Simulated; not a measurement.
# Cd4Se3S: a trial structure relaxed

Where does this trial cell of Cd4Se3S go when cell and atoms are let free?

Computed with an electronic-structure code (DFT PBE, scalar-relativistic, plane waves, PAW, unless a step's input says otherwise).

## (1) The starting structure

The structure is cubic, space group P-43m (No. 215). Conventional cell: a = 5.890 Å, b = 5.890 Å, c = 5.890 Å, α = 90.00°, β = 90.00°, γ = 90.00°. Cd (site symmetry 3m) has 3 Se at 2.55 Å and 1 S at 2.55 Å as nearest neighbours. Around Se (site symmetry -42m) lie 4 Cd at 2.55 Å. Around S (site symmetry -43m) lie 4 Cd at 2.55 Å.

Structure file:

```cif
data_structure
_symmetry_space_group_name_H-M 'P-43m'
_symmetry_Int_Tables_number 215
_cell_length_a 5.8903
_cell_length_b 5.8903
_cell_length_c 5.8903
_cell_angle_alpha 90.000
_cell_angle_beta 90.000
_cell_angle_gamma 90.000
_cell_volume 204.37
loop_
_atom_site_label
_atom_site_type_symbol
_atom_site_symmetry_multiplicity
_atom_site_Wyckoff_symbol
_atom_site_fract_x
_atom_site_fract_y
_atom_site_fract_z
_atom_site_occupancy
Cd1 Cd 4 e 0.25000 0.75000 0.25000 1
Se1 Se 3 d 0.50000 0.00000 0.00000 1
S1 S 1 b 0.50000 0.50000 0.50000 1
```

The start is an ordering of an alloy on its end members' structure types: elements ordered on the sites of the CdSe type, S/Se on Se (P-43m, No. 215).

## (2) Probe: one point on a coarse mesh

The input, input.yaml:

```yaml
crystal:
  lattice:
    - [5.89034734, 0.0, 0.0]
    - [0.0, 5.89034734, 0.0]
    - [0.0, 0.0, 5.89034734]
  atoms:
    - { symbol: Cd, position: [0.25, 0.75, 0.25] }
    - { symbol: Cd, position: [0.25, 0.25, 0.75] }
    - { symbol: Cd, position: [0.75, 0.75, 0.75] }
    - { symbol: Cd, position: [0.75, 0.25, 0.25] }
    - { symbol: Se, position: [0.5, 0.0, 0.0] }
    - { symbol: Se, position: [0.0, 0.0, 0.5] }
    - { symbol: Se, position: [0.0, 0.5, 0.0] }
    - { symbol: S, position: [0.5, 0.5, 0.5] }
basis:
  ecutwfc: 420
kpoints:
  mp_grid: { grid: [4, 4, 4] }
hamiltonian:
  xc: pbe
scf:
  occupations: { method: gaussian, width: 0.1 }
  lower_state_search: "off"
output:
  forces: true
  stress: true
  eigenvalues: true
```

Launch:

```
dft run input.yaml --threads 1 --pin off --max-ram 2560MiB --backend cpu --events-out ev --progress --plain --runs-dir out
```

The program printed, shortened:

```text
[...]
SCF converged after 7 iterations
Free energy (F): -50331.571809 eV
[...]
E sigma→0 (E₀):  -50331.571809 eV
Fermi energy:    8.780111 eV
[...]
--- Forces (eV/Å), atoms counted from 1 ---
  atom   1  Cd     0.35465532    -0.35465532     0.35465532
  atom   2  Cd     0.35465532     0.35465532    -0.35465532
  atom   3  Cd    -0.35465532    -0.35465532    -0.35465532
  atom   4  Cd    -0.35465532     0.35465532     0.35465532
  atom   5  Se    -0.00000000     0.00000000     0.00000000
  atom   6  Se    -0.00000000     0.00000000    -0.00000000
  atom   7  Se    -0.00000000     0.00000000     0.00000000
  atom   8  S     -0.00000000    -0.00000000    -0.00000000
[...]
--- Stress (GPa, compression-positive) ---
        7.488738       0.000000      -0.000000
       -0.000000       7.488738      -0.000000
       -0.000000      -0.000000       7.488738
  P = ⅓ Tr σ = 7.4887 GPa (74.887 kbar)
--- Band table (eV; the first three rows and the last of 10) ---
[...]
```

Wall time 13 s (1 thread of AMD EPYC 7R43 (Zen 3), shared host); peak memory 0.52 GiB.

The probe gives pressure 7.5 GPa, largest force 0.61 eV/Å, gap on this mesh 0.87 eV. A cheap, loose relaxation comes first.

[end of part 1 of 4]
